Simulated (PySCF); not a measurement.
# C8H8O: a tour of settings, part 2 of 2

PySCF 2.14.0. Atoms count from 0.

### 5 Shielding tensors: PBE0/MINI

The job: settings as JSON, then the geometry in Å.

```
{"job": {"kind": "nmr", "xc": "PBE0", "basis": "MINI", "pop": true, "scf": {"conv": 0.001, "max_cycle": 60}, "grid": 0}, "charge": 0, "multiplicity": 1}
C      0.719896    -2.277574     1.397378
C      0.795173    -1.271533     0.745751
C      0.861818    -0.105172    -0.054545
C      1.695065     0.861593     0.236088
C      2.520235     1.818145     0.501738
C     -0.100272    -0.013089    -1.225169
C     -1.386148     0.593676    -0.689679
C     -2.322911    -0.395978    -0.051744
O     -1.607625     1.775695    -0.748219
H      0.666053    -3.150073     1.977037
H      3.518153     1.844461     0.091701
H      2.246934     2.635473     1.151011
H     -0.278648    -1.008013    -1.633057
H      0.318232     0.644283    -1.987738
H     -2.758630    -1.022359    -0.828921
H     -1.774525    -1.039745     0.633470
H     -3.119798     0.122239     0.474988
```

With the program's defaults for keys left out, this is: GIAO PBE0/MINI NMR shielding, non-relativistic, gas phase.

The log of the run:

```text
final grid: 14736 points
cycle   1  E = -381.0664986080  dE =  1.898e+00  |g| = 5.875e-01  |ddm| = 6.789e+00
cycle   2  E = -380.6641531508  dE =  4.023e-01  |g| = 1.363e+00  |ddm| = 2.627e+00
cycle   3  E = -381.1881862144  dE = -5.240e-01  |g| = 9.174e-02  |ddm| = 1.882e+00
cycle   4  E = -381.1892707263  dE = -1.085e-03  |g| = 7.222e-02  |ddm| = 2.053e-01
cycle   5  E = -381.1906497790  dE = -1.379e-03  |g| = 2.820e-02  |ddm| = 1.127e-01
cycle   6  E = -381.1908954958  dE = -2.457e-04  |g| = 4.277e-03  |ddm| = 4.042e-02
converged SCF energy = -381.1908954958

GIAO shielding tensors (ppm)
atom      isotropic    diamagn.    paramagn.     s11        s22        s33       span
  0 C      147.096     260.714    -113.618    111.108    116.422    213.757    102.648
  1 C      170.114     257.533     -87.419    104.816    109.717    295.811    190.995
  2 C      155.233     237.435     -82.202    104.545    166.462    194.693     90.148
  3 C       39.750     256.672    -216.922     -9.463     63.448     65.266     74.729
  4 C      145.392     249.950    -104.558     88.185    155.795    192.196    104.011
  5 C      180.511     234.812     -54.301    171.410    180.547    189.577     18.167
  6 C       98.507     240.875    -142.368      1.671    124.881    168.970    167.299
  7 C      188.383     240.846     -52.463    168.122    182.743    214.284     46.162
  8 O     -476.486     382.787    -859.273  -1403.172   -476.590    450.303   1853.475
  9 H       26.222      26.164       0.057     21.582     22.061     35.022     13.440
 10 H       24.737      26.576      -1.839     22.214     22.636     29.361      7.147
 11 H       24.904      25.835      -0.931     22.382     22.964     29.365      6.984
 12 H       27.119      26.561       0.559     24.086     25.003     32.269      8.183
 13 H       26.648      27.429      -0.781     21.688     24.904     33.352     11.664
 14 H       28.293      27.946       0.347     24.036     25.686     35.159     11.123
 15 H       27.652      22.844       4.808     21.033     29.029     32.895     11.863
 16 H       27.760      27.877      -0.117     22.952     25.052     35.275     12.323
```

It took 1.5 s on 1 thread of AMD EPYC 9R45, shared host; peak memory 0.62 GiB.

It converged, yet the result is unsound: the SCF threshold of 0.001 Eh is far too loose; grid level 0 is too coarse; the basis MINI is minimal.

### 6 Spin-spin couplings: BP86/def2-SVP

The job, as its differences from that of step 5:

```diff
@@ -1,2 +1,2 @@
-{"job": {"kind": "nmr", "xc": "PBE0", "basis": "MINI", "pop": true, "scf": {"conv": 0.001, "max_cycle": 60}, "grid": 0}, "charge": 0, "multiplicity": 1}
+{"job": {"kind": "j", "xc": "BP86", "basis": "def2-SVP", "scf": {"conv": 1e-08}, "grid": 3}, "charge": 0, "multiplicity": 1}
 C      0.719896    -2.277574     1.397378
```

With the program's defaults for keys left out, this is: BP86/def2-SVP indirect spin-spin coupling, non-relativistic, gas phase.

The log of the run:

```text
final grid: 205496 points
cycle   1  E = -384.2600623800  dE =  1.160e+00  |g| = 9.466e-01  |ddm| = 5.079e+00
cycle   2  E = -382.1788635229  dE =  2.081e+00  |g| = 2.801e+00  |ddm| = 4.049e+00
cycle   3  E = -384.3248530607  dE = -2.146e+00  |g| = 6.607e-01  |ddm| = 3.786e+00
cycle   4  E = -384.4524212079  dE = -1.276e-01  |g| = 1.747e-01  |ddm| = 1.140e+00
cycle   5  E = -384.4371824368  dE =  1.524e-02  |g| = 2.958e-01  |ddm| = 4.476e-01
cycle   6  E = -384.4604900514  dE = -2.331e-02  |g| = 4.414e-02  |ddm| = 2.842e-01
cycle   7  E = -384.4608249130  dE = -3.349e-04  |g| = 2.558e-02  |ddm| = 5.873e-02
cycle   8  E = -384.4609867540  dE = -1.618e-04  |g| = 7.015e-03  |ddm| = 2.907e-02
cycle   9  E = -384.4609984625  dE = -1.171e-05  |g| = 1.620e-03  |ddm| = 1.088e-02
cycle  10  E = -384.4609984139  dE =  4.861e-08  |g| = 1.567e-03  |ddm| = 3.709e-03
cycle  11  E = -384.4609992154  dE = -8.016e-07  |g| = 4.097e-04  |ddm| = 2.235e-03
cycle  12  E = -384.4609992657  dE = -5.022e-08  |g| = 9.758e-05  |ddm| = 6.806e-04
cycle  13  E = -384.4609992686  dE = -2.976e-09  |g| = 2.207e-05  |ddm| = 1.964e-04
converged SCF energy = -384.4609992686

Indirect spin-spin couplings (Hz)
  i      j    bonds     total        FC       PSO       DSO        SD
  0 C    9 H    1    323.683   324.511    -1.391     0.563         -
  0 C   10 H    5      3.305     3.407     0.096    -0.197         -
  0 C   11 H    5      3.333     3.431     0.100    -0.198         -
  0 C   12 H    4     -0.248    -0.190    -0.008    -0.050         -
  0 C   13 H    4      0.707     0.747     0.325    -0.366         -
  1 C    9 H    2     43.798    40.857     4.093    -1.152         -
  1 C   10 H    4     -7.689    -7.656     0.135    -0.168         -
  1 C   11 H    4     -7.708    -7.676     0.135    -0.167         -
  1 C   12 H    3      5.398     5.240    -0.097     0.255         -
  1 C   13 H    3      7.074     7.157     0.250    -0.333         -
  2 C    9 H    3      5.799     5.979     0.248    -0.429         -
  2 C   10 H    3     10.632    10.770     0.202    -0.340         -
  2 C   11 H    3     11.279    11.407     0.213    -0.341         -
  2 C   12 H    2     -9.374    -9.459     0.004     0.081         -
  2 C   13 H    2     -7.766    -7.787    -0.048     0.070         -
  2 C   14 H    4      0.281     0.308     0.108    -0.135         -
  2 C   15 H    4      0.704     0.572    -0.210     0.341         -
  2 C   16 H    4     -0.238    -0.216     0.145    -0.167         -
  3 C    9 H    4     -3.564    -3.129    -0.160    -0.275         -
  3 C   10 H    2     -9.772    -8.122    -1.154    -0.496         -
  3 C   11 H    2    -10.147    -8.505    -1.161    -0.481         -
  3 C   12 H    3      7.000     7.153     0.225    -0.378         -
  3 C   13 H    3      5.647     5.713    -0.254     0.188         -
  4 C    9 H    5      0.650     0.784     0.083    -0.217         -
  4 C   10 H    1    216.205   215.111     0.447     0.647         -
  4 C   11 H    1    217.038   215.955     0.431     0.651         -
  4 C   12 H    4     -0.575    -0.508     0.265    -0.331         -
  4 C   13 H    4     -0.677    -0.677     0.035    -0.035         -
  5 C    9 H    4     -1.510    -1.409     0.145    -0.247         -
  5 C   10 H    4     -3.312    -3.269     0.129    -0.172         -
  5 C   11 H    4     -3.393    -3.343     0.131    -0.181         -
  5 C   12 H    1    162.081   160.550     0.505     1.025         -
  5 C   13 H    1    167.050   165.656     0.374     1.020         -
  5 C   14 H    3     -0.861    -0.884     0.001     0.022         -
  5 C   15 H    3     -0.561    -0.588    -0.131     0.158         -
  5 C   16 H    3      4.808     4.934     0.271    -0.398         -
  6 C    9 H    5      0.329     0.403     0.066    -0.140         -
  6 C   10 H    5      3.672     3.743     0.108    -0.179         -
  6 C   11 H    5      3.862     3.879     0.023    -0.041         -
  6 C   12 H    2     -6.044    -5.838    -0.322     0.117         -
  6 C   13 H    2     -6.864    -6.681    -0.266     0.083         -
  6 C   14 H    2     -7.615    -7.585    -0.116     0.085         -
  6 C   15 H    2     -7.348    -7.185    -0.277     0.114         -
  6 C   16 H    2     -6.970    -6.577    -0.382    -0.011         -
  7 C    9 H    6     -0.288    -0.232     0.030    -0.086         -
  7 C   12 H    3     -0.169    -0.279    -0.040     0.150         -
  7 C   13 H    3      2.658     2.772     0.292    -0.405         -
  7 C   14 H    1    151.942   150.143     1.043     0.757         -
  7 C   15 H    1    158.318   156.694     0.815     0.808         -
  7 C   16 H    1    166.484   164.968     0.776     0.739         -
  8 O   10 H    6     -0.228    -0.256    -0.055     0.082         -
  8 O   11 H    6     -0.341    -0.283    -0.034    -0.024         -
  8 O   12 H    3     -2.616    -3.366     0.462     0.288         -
  8 O   13 H    3     -1.738    -2.132     0.398    -0.004         -
  8 O   14 H    3     -3.296    -3.741     0.212     0.232         -
  8 O   15 H    3     -3.543    -4.198     0.389     0.266         -
  8 O   16 H    3     -1.367    -1.998     0.608     0.023         -
  9 H   10 H    6     -1.837    -1.536     0.440    -0.741         -
  9 H   11 H    6     -1.848    -1.546     0.442    -0.744         -
  9 H   13 H    5     -0.433    -0.010     0.835    -1.258         -
  9 H   16 H    7     -0.228    -0.027     0.399    -0.600         -
 10 H   11 H    2    -14.093   -13.416     2.833    -3.510         -
 10 H   12 H    5      1.843     2.144     0.625    -0.925         -
 10 H   13 H    5      0.964     1.044     0.050    -0.130         -
 10 H   14 H    7     -0.326    -0.066     0.545    -0.805         -
 10 H   15 H    7     -0.213     0.036     0.449    -0.698         -
 10 H   16 H    7     -0.228     0.032     0.524    -0.785         -
 11 H   12 H    5      1.323     1.734     0.837    -1.249         -
 11 H   13 H    5      1.137     1.334     0.324    -0.521         -
 11 H   14 H    7     -0.294    -0.048     0.508    -0.753         -
 12 H   13 H    2    -10.302    -9.962     1.687    -2.027         -
 12 H   14 H    4      0.783     0.337    -0.867     1.314         -
 12 H   15 H    4     -0.166    -0.480    -0.489     0.802         -
 12 H   16 H    4      0.430     0.862     1.101    -1.533         -
 13 H   14 H    4     -0.571    -0.258     0.776    -1.089         -
 13 H   15 H    4      0.408     0.899     1.131    -1.623         -
 13 H   16 H    4      0.849     1.391     1.234    -1.776         -
 14 H   15 H    2    -15.004   -14.719     1.917    -2.203         -
 14 H   16 H    2    -12.287   -11.857     2.062    -2.492         -
 15 H   16 H    2    -10.616   -10.166     1.967    -2.417         -
```

Wall time 17 s (1 thread of AMD EPYC 9R45, shared host); peak memory 0.69 GiB.

This basis has no tight s functions, so the Fermi-contact terms are rough.

This run: J(C0,H9) 323.7 Hz, J(C4,H10) 216.6 Hz, J(C5,H12) 164.6 Hz (means over like pairs).

### 7 Run by run: spin-spin couplings

Couplings (Hz), each a mean over the pairs like the one named, with basis size and wall time:

```
                        run  C0–H9  C4–H10  C5–H12  C7–H14  C1–H9  H10–H11  H14–H15  functions   time
KT3/pcseg-1 in acetonitrile  243.7   180.3   151.7   138.1   36.0    -16.6    -14.7        166  7.8 s
    wB97X/STO-3G in acetone  181.8   128.2   101.7    96.6   17.4    -19.5    -14.8         53  3.7 s
              BP86/def2-SVP  323.7   216.6   164.6   158.9   43.8    -14.1    -12.6        166   17 s
```

### 8 Outcome

What follows sums up all 2 parts.

| quantity | value |
| --- | --- |
| lowest singlet (PW91/6-31++G**) | 3.79 eV (327 nm), f = 0.031 |
| brightest single state of those computed | state 7, 5.08 eV, f = 0.040 |
| lowest triplet | 3.23 eV |
| largest coupling of the table (KT3/pcseg-1) | ¹J(C,H) C0–H9, 243.7 Hz |
| range of J(C0,H9), mean over like pairs | 181.8 to 323.7 Hz |
| property runs in this session | 5, of which 0 failed and 2 gave unsound results |

**Reading.** Single values in the summary come from the first run of each kind that ended normally (PW91/6-31++G**; KT3/pcseg-1), which need not be the best level. The first singlet state (HOMO→LUMO 0.91) lies at 3.79 eV and is weak; of the 12 states computed, the strongest absorption comes from state 7 at 5.08 eV. The lowest triplet lies 0.56 eV below the lowest singlet (triplets in Tamm-Dancoff, singlets in full TDDFT). Of the pairs tabulated at KT3/pcseg-1, C0–H9 couples most strongly (243.7 Hz; Fermi contact 244.8 Hz). Couplings across rotatable bonds belong to this one conformer; where others are populated, the observed values are averages. The coupling C0–H9, as a mean over pairs of its kind, runs from 181.8 Hz (wB97X/STO-3G in acetone) to 323.7 Hz (BP86/def2-SVP). Couplings from bases without tight functions are rough.
